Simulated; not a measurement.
# BAs2: from a guess to a relaxed structure, part 3 of 4

Aim: relax a trial structure of BAs2 and see where it ends, then test the end with a random kick.

DFT PBE, scalar-relativistic, plane waves, PAW. The steps go on from the part before.

**8. A loose first relaxation (after the kick)**

The input, input.yaml:

```yaml
crystal:
  lattice:
    - [3.2172572907, 0.0, 0.0]
    - [0.6523354258, 3.2250536912, 0.0]
    - [1.2711545338, 1.3679055295, 11.8519622266]
  atoms:
    - { symbol: B, position: [0.9281783015, 0.0589927791, 0.0088848848] }
    - { symbol: B, position: [0.5508690181, 0.5497844063, 0.4860976793] }
    - { symbol: As, position: [0.7275731784, 0.6802588962, 0.9150245751] }
    - { symbol: As, position: [0.1135668333, 0.1228598982, 0.4066588519] }
    - { symbol: As, position: [0.8688795437, 0.7936512455, 0.5941737439] }
    - { symbol: As, position: [0.3109331249, 0.2944527746, 0.0891602652] }
basis:
  ecutwfc: 420
kpoints:
  mp_grid: { grid: [6, 6, 2] }
hamiltonian:
  xc: pbe
scf:
  occupations: { method: gaussian, width: 0.1 }
  lower_state_search: "off"
output:
  forces: true
  stress: true
  eigenvalues: true
relax:
  adjacent_minimum: "off"
  f_tol: 0.04
  max_steps: 70
  cell: { stress_tol: 0.4 }
```

Started as:

```console
> dft run input.yaml --threads 1 --pin off --max-ram 2560MiB --backend cpu --events-out ev --progress --plain --runs-dir out
```

What it wrote:

```text
Warning: RAYON_NUM_THREADS=1 ignored (pool sized by the plan → 1); use --threads N
Engine: dft, x86_64-unknown-linux-gnu
Pseudopotentials: kind: paw
Pseudopotential: B, paw, valence charge 3, recommended cutoff 420 eV (normal), B.paw
Pseudopotential: As, paw, valence charge 15, recommended cutoff 420 eV (normal), As.paw
Functional definition: PBE
  parameter kappa = 0.804
  parameter beta = 0.06672455060314922
  exchange = pbe_x(kappa = kappa, mu = beta*pi^2/3)
  correlation = pbe_c(beta = beta)
Crystal: 6 atoms, lattice volume = 122.974 Å³
Basis set: ecut = 420 eV, 2411 PW (Γ), exchange–correlation on 48×48×162 points (8 copies of the dense FFT grid, shifted against one another)
Bands: 40, of which v1, the nominal top of the filled ones, is band 33 counted from 1 (32 counted from 0)
Symmetry: 1 space group operations
Space group: P1 (ITA 1), of the structure as read, at distance tolerance 5.0e-5 Å
k-points: 40 of 72 (time reversal used)
Non-local potential: B, projectors of the file, l = 0: 2, l = 1: 2, l = 2: 1
Non-local potential: As, projectors of the file, l = 0: 2, l = 1: 2, l = 2: 3, l = 3: 1
PAW form: soft (Blöchl's): semilocal exchange-correlation on the pseudo side does not see the compensation charge
PAW one-centre angular grid: B, 110 points (default); XC on 64 Gauss nodes
PAW one-centre angular grid: As, 590 points (default); XC on 64 Gauss nodes
Initial density: superposition of atomic densities (neutral atoms: chi_scale 0, normalization atom), corrected by the library's trained network
Initial wavefunctions: pseudopotential atomic-orbital guess
Functional: x = pbe(κ = 0.804, μ = 0.2195149727645171), c = pbe(β = 0.06672455060314922)
SCF iter   1: F=—  HF=-19731.818369 eV  |F-HF|=—  |Δ(HF+E_count)|=         —  Δρ=4.40e-3  dr2=5.29e-2  ethr=1.77e-3  ⟨swp⟩=6.3  Hψ=6248  notcnv=0
preconditioner: auto → LDOS  [metal: Δε(μ)=0.007 eV  Ē_g=8.780 eV  σ=0.100 eV  W_gap=0.04  n_scr=32 (ndim 8)  ℏωp=17.1 eV  f_vac=0.142  D(μ)=2.78/eV (n_scr^D=12)  β→1.0]
SCF iter   2: F=—  HF=-19731.814691 eV  |F-HF|=—  |Δ(HF+E_count)|=   3.68e-3  Δρ=1.59e-3  dr2=4.24e-3  ethr=8.01e-5  ⟨swp⟩=2.0  Hψ=2418  notcnv=0  defer=46
SCF iter   3: F=—  HF=-19731.813752 eV  |F-HF|=—  |Δ(HF+E_count)|=   9.39e-4  Δρ=3.64e-4  dr2=4.32e-4  ethr=6.42e-6  ⟨swp⟩=2.0  Hψ=2059  notcnv=0  defer=46
SCF iter   4: F=—  HF=-19731.813707 eV  |F-HF|=—  |Δ(HF+E_count)|=   4.48e-5  Δρ=1.02e-4  dr2=2.45e-5  ethr=6.55e-7  ⟨swp⟩=2.0  Hψ=1957  notcnv=0  defer=46
SCF iter   5: F=—  HF=-19731.813719 eV  |F-HF|=—  |Δ(HF+E_count)|=   1.20e-5  Δρ=2.95e-5  dr2=3.33e-6  ethr=3.72e-8  ⟨swp⟩=2.0  Hψ=2058  notcnv=0  defer=46
SCF iter   6: F=—  HF=-19731.813720 eV  |F-HF|=—  |Δ(HF+E_count)|=   3.66e-7  Δρ=1.07e-5  dr2=3.59e-7  ethr=5.05e-9  ⟨swp⟩=2.0  Hψ=1915  notcnv=0  defer=46
SCF iter   7: F=-19731.813720 eV  HF=-19731.813720 eV  |F-HF|=2.04e-8  |Δ(HF+E_count)|=   2.86e-8  Δρ=2.49e-6  dr2=2.89e-8  ethr=1.52e-10  ⟨swp⟩=8.6  Hψ=6506  notcnv=0
SCF 1 converged in 7 iterations: F = -19731.813720 eV  dr2 = 2.89e-8
relax step   1: F+E_penalty+E_count = -19731.81371960 eV  Δ(F+E_penalty+E_count) = +0.000e0 eV  max|allowed force component| = 1.290e0 eV/Å  Δτ_max = 0.0000 Å  P = +1.446 GPa  Ω = 122.974 Å³  (7 SCF iters, dr2 threshold 1.00e-7 eV, accepted)
Crystal: 6 atoms, lattice volume = 124.334 Å³
Basis set: ecut = 420 eV, 2435 PW (Γ), exchange–correlation on 48×48×162 points (8 copies of the dense FFT grid, shifted against one another)
Initial density: handed on by an earlier stage of this run
Initial wavefunctions: those handed on with the density
iter 1 solved again at ethr=3.77e-4 eV; its pass at ethr=3.10e-3 eV (dr2=2.49e-1 eV) is discarded
SCF iter   1: F=—  HF=-19732.432232 eV  |F-HF|=—  |Δ(HF+E_count)|=         —  Δρ=1.16e-2  dr2=2.51e-1  ethr=3.77e-4  ⟨swp⟩=1.0  Hψ=7740  notcnv=0
preconditioner: auto → LDOS  [metal: Δε(μ)=0.035 eV  Ē_g=8.786 eV  σ=0.100 eV  W_gap=0.20  n_scr=30 (ndim 8)  ℏωp=17.0 eV  f_vac=0.143  D(μ)=2.09/eV (n_scr^D=6)  β→1.0]
SCF iter   2: F=—  HF=-19732.410224 eV  |F-HF|=—  |Δ(HF+E_count)|=   2.20e-2  Δρ=3.65e-3  dr2=4.52e-2  ethr=3.77e-4  ⟨swp⟩=2.5  Hψ=2389  notcnv=0
SCF iter   3: F=—  HF=-19732.401601 eV  |F-HF|=—  |Δ(HF+E_count)|=   8.62e-3  Δρ=9.54e-4  dr2=5.40e-3  ethr=6.85e-5  ⟨swp⟩=2.0  Hψ=2366  notcnv=0  defer=1
SCF iter   4: F=—  HF=-19732.400960 eV  |F-HF|=—  |Δ(HF+E_count)|=   6.41e-4  Δρ=2.77e-4  dr2=1.62e-4  ethr=8.18e-6  ⟨swp⟩=2.5  Hψ=2569  notcnv=0  defer=1
SCF iter   5: F=—  HF=-19732.400913 eV  |F-HF|=—  |Δ(HF+E_count)|=   4.78e-5  Δρ=7.87e-5  dr2=1.16e-5  ethr=2.46e-7  ⟨swp⟩=2.0  Hψ=2920  notcnv=0  defer=1
SCF iter   6: F=—  HF=-19732.400915 eV  |F-HF|=—  |Δ(HF+E_count)|=   2.90e-6  Δρ=2.96e-5  dr2=3.10e-6  ethr=1.75e-8  ⟨swp⟩=2.0  Hψ=2920  notcnv=0  defer=1
SCF iter   7: F=-19732.400916 eV  HF=-19732.400916 eV  |F-HF|=7.88e-9  |Δ(HF+E_count)|=   2.52e-7  Δρ=8.20e-6  dr2=9.05e-8  ethr=9.09e-10  ⟨swp⟩=3.2  Hψ=6442  notcnv=0
SCF 2 converged in 7 iterations: F = -19732.400916 eV  dr2 = 9.05e-8
relax step   2: F+E_penalty+E_count = -19732.40091573 eV  Δ(F+E_penalty+E_count) = -5.872e-1 eV  max|allowed force component| = 1.210e0 eV/Å  Δτ_max = 0.1611 Å  P = -0.173 GPa  Ω = 124.334 Å³  energy of the carried Pulay correction = -4.337e-4 eV  (7 SCF iters, dr2 threshold 6.00e-7 eV, accepted)
Crystal: 6 atoms, lattice volume = 125.772 Å³
Basis set: ecut = 420 eV, 2487 PW (Γ), exchange–correlation on 48×48×162 points (8 copies of the dense FFT grid, shifted against one another)
iter 1 solved again at ethr=5.65e-4 eV; its pass at ethr=3.10e-3 eV (dr2=3.73e-1 eV) is discarded
SCF iter   1: F=—  HF=-19732.651535 eV  |F-HF|=—  |Δ(HF+E_count)|=         —  Δρ=1.44e-2  dr2=3.78e-1  ethr=5.65e-4  ⟨swp⟩=1.2  Hψ=8771  notcnv=0
preconditioner: auto → LDOS  [metal: Δε(μ)=0.052 eV  Ē_g=8.820 eV  σ=0.100 eV  W_gap=0.28  n_scr=30 (ndim 8)  ℏωp=16.9 eV  f_vac=0.140  D(μ)=2.48/eV (n_scr^D=8)  β→1.0]
SCF iter   2: F=—  HF=-19732.608022 eV  |F-HF|=—  |Δ(HF+E_count)|=   4.35e-2  Δρ=4.95e-3  dr2=5.03e-2  ethr=5.65e-4  ⟨swp⟩=3.1  Hψ=2690  notcnv=0  defer=1
SCF iter   3: F=—  HF=-19732.593299 eV  |F-HF|=—  |Δ(HF+E_count)|=   1.47e-2  Δρ=1.20e-3  dr2=6.25e-3  ethr=7.63e-5  ⟨swp⟩=2.0  Hψ=2852  notcnv=0  defer=4
SCF iter   4: F=—  HF=-19732.592419 eV  |F-HF|=—  |Δ(HF+E_count)|=   8.80e-4  Δρ=4.22e-4  dr2=4.64e-4  ethr=9.47e-6  ⟨swp⟩=2.7  Hψ=2949  notcnv=0  defer=4
SCF iter   5: F=—  HF=-19732.592335 eV  |F-HF|=—  |Δ(HF+E_count)|=   8.39e-5  Δρ=1.29e-4  dr2=6.12e-5  ethr=7.03e-7  ⟨swp⟩=2.0  Hψ=2844  notcnv=0  defer=4
SCF iter   6: F=—  HF=-19732.592326 eV  |F-HF|=—  |Δ(HF+E_count)|=   8.47e-6  Δρ=3.54e-5  dr2=2.71e-6  ethr=9.28e-8  ⟨swp⟩=2.0  Hψ=2914  notcnv=0  defer=4
SCF iter   7: F=-19732.592326 eV  HF=-19732.592326 eV  |F-HF|=1.07e-8  |Δ(HF+E_count)|=   3.28e-7  Δρ=9.85e-6  dr2=1.29e-7  ethr=9.09e-10  ⟨swp⟩=7.4  Hψ=8520  notcnv=0
SCF 3 converged in 7 iterations: F = -19732.592326 eV  dr2 = 1.29e-7
relax step   3: F+E_penalty+E_count = -19732.59232584 eV  Δ(F+E_penalty+E_count) = -1.914e-1 eV  max|allowed force component| = 1.367e0 eV/Å  Δτ_max = 0.1949 Å  P = -0.244 GPa  Ω = 125.772 Å³  energy of the carried Pulay correction = -8.867e-4 eV  (7 SCF iters, dr2 threshold 6.00e-7 eV, accepted)
[... from here on, the SCF cycles and remarks between the steps are left out ...]
relax step   4: F+E_penalty+E_count = -19732.91490841 eV  Δ(F+E_penalty+E_count) = -3.226e-1 eV  max|allowed force component| = 5.504e-1 eV/Å  Δτ_max = 0.2000 Å  P = -1.139 GPa  Ω = 121.818 Å³  energy of the carried Pulay correction = +3.722e-4 eV  (7 SCF iters, dr2 threshold 6.00e-7 eV, accepted)
relax step   5: F+E_penalty+E_count = -19733.14701288 eV  Δ(F+E_penalty+E_count) = -2.321e-1 eV  max|allowed force component| = 1.022e0 eV/Å  Δτ_max = 0.1742 Å  P = -1.801 GPa  Ω = 119.634 Å³  energy of the carried Pulay correction = +1.085e-3 eV  (6 SCF iters, dr2 threshold 6.00e-7 eV, accepted)
relax step   6: F+E_penalty+E_count = -19733.38202410 eV  Δ(F+E_penalty+E_count) = -2.350e-1 eV  max|allowed force component| = 1.254e0 eV/Å  Δτ_max = 0.1579 Å  P = -1.961 GPa  Ω = 117.131 Å³  energy of the carried Pulay correction = +1.919e-3 eV  (6 SCF iters, dr2 threshold 6.00e-7 eV, accepted)
relax step   7: F+E_penalty+E_count = -19733.75133151 eV  Δ(F+E_penalty+E_count) = -3.693e-1 eV  max|allowed force component| = 1.277e0 eV/Å  Δτ_max = 0.1795 Å  P = -2.440 GPa  Ω = 113.888 Å³  energy of the carried Pulay correction = +3.024e-3 eV  (6 SCF iters, dr2 threshold 6.00e-7 eV, accepted)
relax step   8: F+E_penalty+E_count = -19734.04393878 eV  Δ(F+E_penalty+E_count) = -2.926e-1 eV  max|allowed force component| = 5.484e-1 eV/Å  Δτ_max = 0.1935 Å  P = -1.609 GPa  Ω = 111.083 Å³  energy of the carried Pulay correction = +4.006e-3 eV  (7 SCF iters, dr2 threshold 6.00e-7 eV, accepted)
relax step   9: F+E_penalty+E_count = -19734.21272255 eV  Δ(F+E_penalty+E_count) = -1.688e-1 eV  max|allowed force component| = 2.448e-1 eV/Å  Δτ_max = 0.2000 Å  P = -0.329 GPa  Ω = 107.643 Å³  energy of the carried Pulay correction = +5.242e-3 eV  (6 SCF iters, dr2 threshold 6.00e-7 eV, accepted)
relax step  10: F+E_penalty+E_count = -19734.25859195 eV  Δ(F+E_penalty+E_count) = -4.587e-2 eV  max|allowed force component| = 1.773e-1 eV/Å  Δτ_max = 0.0388 Å  P = +0.405 GPa  Ω = 106.148 Å³  energy of the carried Pulay correction = +5.791e-3 eV  (5 SCF iters, dr2 threshold 6.00e-7 eV, accepted)
relax step  11: F+E_penalty+E_count = -19734.27208234 eV  Δ(F+E_penalty+E_count) = -1.349e-2 eV  max|allowed force component| = 2.180e-1 eV/Å  Δτ_max = 0.1212 Å  P = +0.974 GPa  Ω = 103.340 Å³  energy of the carried Pulay correction = +6.841e-3 eV  (8 SCF iters, dr2 threshold 6.00e-7 eV, accepted)
relax step  12: F+E_penalty+E_count = -19734.28146959 eV  Δ(F+E_penalty+E_count) = -9.387e-3 eV  max|allowed force component| = 1.582e-1 eV/Å  Δτ_max = 0.0558 Å  P = -0.302 GPa  Ω = 106.361 Å³  energy of the carried Pulay correction = +5.712e-3 eV  (7 SCF iters, dr2 threshold 6.00e-7 eV, accepted)
relax step  13: F+E_penalty+E_count = -19734.29255524 eV  Δ(F+E_penalty+E_count) = -1.109e-2 eV  max|allowed force component| = 4.781e-2 eV/Å  Δτ_max = 0.0390 Å  P = +0.097 GPa  Ω = 105.485 Å³  energy of the carried Pulay correction = +6.036e-3 eV  (6 SCF iters, dr2 threshold 6.00e-7 eV, accepted)
relax step  14: F+E_penalty+E_count = -19734.29273765 eV  Δ(F+E_penalty+E_count) = -1.824e-4 eV  max|allowed force component| = 2.941e-2 eV/Å  Δτ_max = 0.0283 Å  P = -0.017 GPa  Ω = 105.238 Å³  energy of the carried Pulay correction = +6.128e-3 eV  (6 SCF iters, dr2 threshold 1.43e-7 eV, accepted)
relax step  15: F+E_penalty+E_count = -19734.31139306 eV  Δ(F+E_penalty+E_count) = -1.866e-2 eV  max|allowed force component| = 3.021e-2 eV/Å  Δτ_max = 0.0000 Å  P = +0.215 GPa  Ω = 105.238 Å³  stress off target by 6.93e-1 GPa  SCF on the basis re-selected at this cell (its energy is not comparable with the rows above)  (6 SCF iters)
relax step  16: F+E_penalty+E_count = -19734.31197194 eV  Δ(F+E_penalty+E_count) = -5.789e-4 eV  max|allowed force component| = 7.600e-2 eV/Å  Δτ_max = 0.0162 Å  P = +0.199 GPa  Ω = 104.897 Å³  energy of the carried Pulay correction = +1.214e-4 eV  (6 SCF iters, dr2 threshold 6.00e-7 eV, accepted)
relax step  17: F+E_penalty+E_count = -19734.31387441 eV  Δ(F+E_penalty+E_count) = -1.902e-3 eV  max|allowed force component| = 1.941e-2 eV/Å  Δτ_max = 0.0147 Å  P = -0.053 GPa  Ω = 105.349 Å³  energy of the carried Pulay correction = -5.424e-5 eV  (5 SCF iters, dr2 threshold 3.61e-7 eV, accepted)
iter 1 solved again at ethr=3.01e-8 eV; its pass at ethr=3.10e-3 eV (dr2=1.99e-5 eV) is discarded
SCF iter   1: F=—  HF=-19734.313976 eV  |F-HF|=—  |Δ(HF+E_count)|=         —  Δρ=2.76e-5  dr2=3.13e-7  ethr=3.01e-8  ⟨swp⟩=3.0  Hψ=9573  notcnv=0
preconditioner: auto → Kerker (q_TF=auto, 2.524 Å⁻¹)  [metal: Δε(μ)=0.023 eV  Ē_g=9.321 eV  σ=0.100 eV  W_gap=0.13  n_scr=30 (ndim 8)  ℏωp=18.4 eV  f_vac=0.000  D(μ)=1.81/eV (n_scr^D=4)]
SCF iter   2: F=—  HF=-19734.313976 eV  |F-HF|=—  |Δ(HF+E_count)|=   5.44e-9  Δρ=1.60e-5  dr2=1.61e-7  ethr=4.74e-10  ⟨swp⟩=2.0  Hψ=2868  notcnv=0
SCF iter   3: F=—  HF=-19734.313977 eV  |F-HF|=—  |Δ(HF+E_count)|=   7.01e-7  Δρ=6.58e-6  dr2=6.13e-8  ethr=2.44e-10  ⟨swp⟩=2.3  Hψ=2011  notcnv=0
SCF iter   4: F=—  HF=-19734.313977 eV  |F-HF|=—  |Δ(HF+E_count)|=   5.08e-8  Δρ=2.52e-6  dr2=4.39e-9  ethr=9.29e-11  ⟨swp⟩=2.0  Hψ=2120  notcnv=0
SCF iter   5: F=-19734.313977 eV  HF=-19734.313977 eV  |F-HF|=1.89e-10  |Δ(HF+E_count)|=   2.01e-8  Δρ=3.78e-7  dr2=2.82e-10  ethr=5.82e-12  ⟨swp⟩=5.3  Hψ=5917  notcnv=0
SCF 18 converged in 5 iterations: F = -19734.313977 eV  dr2 = 2.82e-10
relax step  18: F+E_penalty+E_count = -19734.31397671 eV  Δ(F+E_penalty+E_count) = -1.023e-4 eV  max|allowed force component| = 1.937e-2 eV/Å  Δτ_max = 0.0000 Å  P = -0.052 GPa  Ω = 105.349 Å³  stress off target by 1.50e-1 GPa  SCF on the basis re-selected at this cell (its energy is not comparable with the rows above)  (5 SCF iters)
basis re-selected at this cell: Δ(F+E_penalty+E_count) = -1.023e-4 eV, ΔP = +0.001 GPa vs the last step (what re-selecting the basis moved, of the pressure what is left beyond the Pulay correction that the steps carried, after the strain that the cell walked since its last selection, with what the two solves' SCF thresholds leave and, on support functions, any second-order correction that the steps lacked; it is no measure of the basis error at this ecutwfc). This SCF's stress stands 1.50e-1 GPa from its target on what of the cell is left free (relax.cell.stress_tol is 4.00e-1 GPa) and its largest allowed force component is 1.94e-2 eV/Å (relax.f_tol is 4.00e-2 eV/Å): within both
SCF converged after 5 iterations
Free energy (F): -19734.313977 eV
Harris-Foulkes:  -19734.313977 eV  (|F-HF|=1.89e-10)
Internal energy: -19734.304930 eV  (E = F + TS)
E sigma→0 (E₀):  -19734.309453 eV
Entropy (-TS):   -0.009047 eV (-1.508 meV/atom)
Fermi energy:    9.428249 eV
--- Per-component energies (eV) ---
  E_band       = -961.297460
  E_kinetic    = 502.976941
  E_local      = -6947.320720  (includes V_loc(G=0)·N_el)
  E_nonlocal   = -2657.798449
  E_hartree    = 3803.824025
  E_xc         = -378.742992
  E_vxc        = -390.100178  (∫ρ·V_xc dr)
  E_paw        = -7497.555475  (= ΣΔE_a)
  E_vpaw       = 923.296452  (= ΣTr[D̂ρ^β])
  E_aug_tail   = 0.000028  (compensation charges beyond the density's cutoff)
  E_ewald      = -6559.688287
  E_smearing   = -0.009047  (= −TS)
  E_closure    = 0.000000  (closes the sum)
  Σ components = -19734.313977   (vs F -19734.313977, Δ=0.00e0)
--- Forces (eV/Å), atoms counted from 1 ---
  atom   1  B     -0.00053887     0.01354187     0.00867847
  atom   2  B      0.01066225    -0.00408637    -0.00790223
  atom   3  As    -0.00236962    -0.01937497    -0.00729056
  atom   4  As    -0.01049297    -0.00832026     0.00087459
  atom   5  As    -0.00081529     0.00986606     0.01130729
  atom   6  As     0.00355698     0.00836981    -0.00566735
  max |Σ_I F_I| component: 3.85e-6 eV/Å
--- Stress (GPa, compression-positive) ---
       -0.043422       0.016162       0.021920
        0.016162      -0.136563       0.046578
        0.021920       0.046578       0.024985
  P = ⅓ Tr σ = -0.0517 GPa (-0.517 kbar)
--- Band table (eV; the first three rows and the last of 40) ---
  k-point 0: bands = ["-26.3591", "-26.3563", "-26.3540", "-26.3515", "-26.3435", "-26.3353", "-26.3111", "-26.3065", "-26.3047", "-26.3034", "-26.3029", "-26.3023", "-26.2389", "-26.2375", "-26.2333", "-26.2316", "-26.2312", "-26.2282", "-26.2267", "-26.2253", "-4.9647", "-4.1332", "-2.8372", "-0.6697", "3.0672", "6.9609", "7.0183", "7.2072", "7.2411", "7.6285", "8.0283", "10.6500", "10.8091", "11.1709", "11.4450", "12.2689", "12.4362", "12.5321", "13.6602", "13.6732"]
  k-point 1: bands = ["-26.3583", "-26.3577", "-26.3528", "-26.3521", "-26.3400", "-26.3398", "-26.3074", "-26.3071", "-26.3055", "-26.3053", "-26.3025", "-26.3021", "-26.2384", "-26.2380", "-26.2326", "-26.2324", "-26.2306", "-26.2299", "-26.2258", "-26.2253", "-4.6648", "-4.6624", "-1.7814", "-1.7766", "4.7514", "4.7530", "7.0196", "7.0235", "7.2477", "7.2526", "10.1381", "10.1454", "11.1051", "11.1100", "12.0549", "12.0617", "12.2509", "12.2560", "13.2324", "13.2454"]
  k-point 2: bands = ["-26.3578", "-26.3554", "-26.3525", "-26.3505", "-26.3427", "-26.3359", "-26.3106", "-26.3066", "-26.3050", "-26.3042", "-26.3035", "-26.3024", "-26.2396", "-26.2384", "-26.2332", "-26.2315", "-26.2300", "-26.2272", "-26.2256", "-26.2242", "-4.6598", "-3.8536", "-2.5980", "-0.5943", "3.2363", "5.0038", "5.6953", "7.2834", "7.3458", "7.3791", "8.3345", "8.7879", "10.3151", "11.1570", "11.2576", "12.6128", "13.2724", "13.3120", "14.6068", "14.6739"]
  k-point 39: bands = ["-26.3516", "-26.3512", "-26.3442", "-26.3436", "-26.3367", "-26.3363", "-26.3109", "-26.3106", "-26.3081", "-26.3078", "-26.3021", "-26.3020", "-26.2464", "-26.2454", "-26.2324", "-26.2316", "-26.2189", "-26.2176", "-26.2173", "-26.2164", "-1.1269", "-1.1247", "-0.3061", "-0.3045", "1.4921", "1.4964", "4.8049", "4.8060", "5.5460", "5.5514", "6.4697", "6.4759", "7.2339", "7.2369", "9.4460", "9.4535", "12.3712", "12.3754", "14.3865", "14.3952"]
--- Relaxed structure (16 steps of the walk, 16 accepted, 2 SCFs on fresh bases) ---
  F+E_penalty+E_count = -19734.31397671 eV   max|allowed force component| = 1.937e-2 eV/Å   (the final SCF, on the basis selected at the relaxed cell)
  cell:  # Å, volume = 105.3487 Å³
    - [3.262309259611072, -0.4475805407185226, -0.4016209806156607]
    - [0.21280505820445117, 3.2797311436460594, -0.46201125813351146]
    - [-0.38086645595366275, -0.14586325121019916, 9.832240911912255]
  atoms:
    - { symbol: B, position: [0.8516274378657723, 0.14934462605159105, -5.399926919439496e-5] }
    - { symbol: B, position: [0.3493798517024703, 0.6495394706829234, 0.5000046957052635] }
    - { symbol: As, position: [0.7355664818296297, 0.5866117803874681, 0.8739051546973038] }
    - { symbol: As, position: [0.23541749976544699, 0.08648507924642204, 0.37376728425275835] }
    - { symbol: As, position: [0.9129662548942576, 0.7641512316088384, 0.6261005945327721] }
    - { symbol: As, position: [0.4150424738424234, 0.2638678119227566, 0.1262762702810962] }
```

It took 9.9 min on 1 thread of Intel Xeon at 2.50GHz (Skylake/Cascade Lake), shared host; peak memory 0.46 GiB.

Relaxation path:

| step | energy from step 1 (eV/cell) | largest force component (eV/Å) | pressure (GPa) | volume (Å³) |
| --- | --- | --- | --- | --- |
| 1 | 0.0000 | 1.2897 | 1.45 | 122.97 |
| 2 | -0.5872 | 1.2098 | -0.17 | 124.33 |
| 3 | -0.7786 | 1.3670 | -0.24 | 125.77 |
| 4 | -1.1012 | 0.5504 | -1.14 | 121.82 |
| 5 | -1.3333 | 1.0216 | -1.80 | 119.63 |
| 6 | -1.5683 | 1.2536 | -1.96 | 117.13 |
| 7 | -1.9376 | 1.2768 | -2.44 | 113.89 |
| 8 | -2.2302 | 0.5484 | -1.61 | 111.08 |
| 9 | -2.3990 | 0.2448 | -0.33 | 107.64 |
| 10 | -2.4449 | 0.1773 | 0.40 | 106.15 |
| 11 | -2.4584 | 0.2180 | 0.97 | 103.34 |
| 12 | -2.4678 | 0.1582 | -0.30 | 106.36 |
| 13 | -2.4788 | 0.0478 | 0.10 | 105.48 |
| 14 | -2.4790 | 0.0294 | -0.02 | 105.24 |
| 15 | -2.4977 | 0.0302 | 0.22 | 105.24 |
| 16 | -2.4983 | 0.0760 | 0.20 | 104.90 |
| 17 | -2.5002 | 0.0194 | -0.05 | 105.35 |
| 18 | -2.5003 | 0.0194 | -0.05 | 105.35 |

Step 1 is the start. Steps 15, 18 each repeat the geometry before them on a plane-wave basis chosen anew, so the energy can jump there without any move.

|  | before | after | change |
| --- | --- | --- | --- |
| a (Å) | 3.217 | 3.317 | +3.1 % |
| b (Å) | 3.290 | 3.319 | +0.9 % |
| c (Å) | 11.998 | 9.841 | -18.0 % |
| α (°) | 82.37 | 98.99 | +20.2 % |
| β (°) | 83.92 | 99.03 | +18.0 % |
| γ (°) | 78.56 | 93.06 | +18.5 % |
| volume (Å³/atom) | 20.50 | 17.56 | -14.3 % |
| shortest distance (Å) | 1.968 | 2.055 | +4.5 % |
| space group (0.01 Å) | P1 | C2 | changed |

[end of part 3 of 4]
